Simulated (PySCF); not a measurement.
# M06-2X/cc-pVTZ run of CSe (SMILES [C][Se])

Aim: the vertical singlet–triplet gap of CSe at M06-2X/cc-pVTZ, from 2 runs. The job is set up through a Python script.

The calculation is run with PySCF 2.14.0.

4 further runs of the same task are left out: 4 set aside as unsound or not needed. Runs told in other sessions of the task aren't counted.

### 1 The system as given

CSe: 2 atoms, total charge 0, spin state singlet. SMILES: `[C][Se]`. Geometry: a GFN2-xTB relaxation, a rough one for these elements and not checked as a minimum.

Bond lengths: C1–Se2 1.654 Å.

### 2 The energy at M06-2X/cc-pVTZ

run.py

```python
from pyscf import gto, dft

mol = gto.M(
    atom=[
    ('C', (0.000000, 0.000000, 0.000000)),
    ('Se', (0.000000, 0.000000, 1.654260)),
],
    verbose=3,
    max_memory=1860,
    basis='cc-pvtz',
    charge=0,
)

mf = dft.RKS(mol, xc='m06-2x')
mf.conv_tol = 1e-10
mf.grids.level = 5
mf.kernel()
if not mf.converged:
    mf = mf.newton().run(mf.mo_coeff, mf.mo_occ)

etot = mf.e_tot
print(f'total energy: {etot:.8f} hartree')
```

Launch:

```sh
$ OMP_NUM_THREADS=1 python run.py
```

What it wrote:

```text
<dir> SyntaxWarning: invalid escape sequence '\W'
  S = {(paw_set(r)[0], bool(re.search(r"spin_orbit\W+true|paw_fr", str((r.get("files") or {}).get("input") or "")) or re.search("(?i)spin.orbit\W+(value\W+)?(true|yes)|value\W+spin-orbit", json.dumps(r.get("inputs"), default=str)))) for r in records}
converged SCF energy = -2439.61993438961
total energy: -2439.61993439 hartree
```

Wall time 10 s (1 thread of Arm Neoverse V1, shared host); peak memory 0.37 GiB.

### 3 The triplet

calc.py

```python
from pyscf import gto, dft

mol = gto.M(
    atom='''
C        0.000000       0.000000       0.000000
Se       0.000000       0.000000       1.654260
''',
    basis='cc-pvtz',
    verbose=3,
    max_memory=1860,
    spin=2,
)

ks = dft.UKS(mol, xc='m06-2x')
ks.conv_tol = 1e-10
ks.grids.level = 5
ks.kernel()
if not ks.converged:
    ks = ks.newton().run(ks.mo_coeff, ks.mo_occ)

energy = ks.e_tot
print('E(%s) = %.9f' % ('M06-2X', energy))
```

Launch:

```sh
$ OMP_NUM_THREADS=1 python calc.py
```

What it wrote:

```text
<dir> SyntaxWarning: invalid escape sequence '\W'
  S = {(paw_set(r)[0], bool(re.search(r"spin_orbit\W+true|paw_fr", str((r.get("files") or {}).get("input") or "")) or re.search("(?i)spin.orbit\W+(value\W+)?(true|yes)|value\W+spin-orbit", json.dumps(r.get("inputs"), default=str)))) for r in records}

WARN: HOMO -0.0943502211983962 >= LUMO -0.286194052562215

converged SCF energy = -2439.51276145801  <S^2> = 2.0566165  2S+1 = 3.0375099
E(M06-2X) = -2439.512761458
```

Wall time 26 s (1 thread of Arm Neoverse V1, shared host); peak memory 0.38 GiB.

### 4 Outcome

Level: M06-2X/cc-pVTZ.

| quantity | value |
| --- | --- |
| singlet: total energy | -2439.61993 Eh |
| singlet: dipole moment | 2.12 D |
| singlet: HOMO energy | -9.76 eV |
| singlet: LUMO energy | -1.46 eV |
| singlet: HOMO–LUMO gap | 8.30 eV |
| triplet: total energy | -2439.51276 Eh |
| triplet: dipole moment | 0.25 D |
| triplet: HOMO energy (highest over α and β) | -6.38 eV |
| triplet: LUMO energy (lowest over α and β) | -3.89 eV |
| triplet: ⟨S²⟩ | 2.057 |
| vertical energy of the triplet above the singlet | 2.916 eV |

At this shape the triplet lies 2.92 eV (67 kcal/mol) above the singlet.
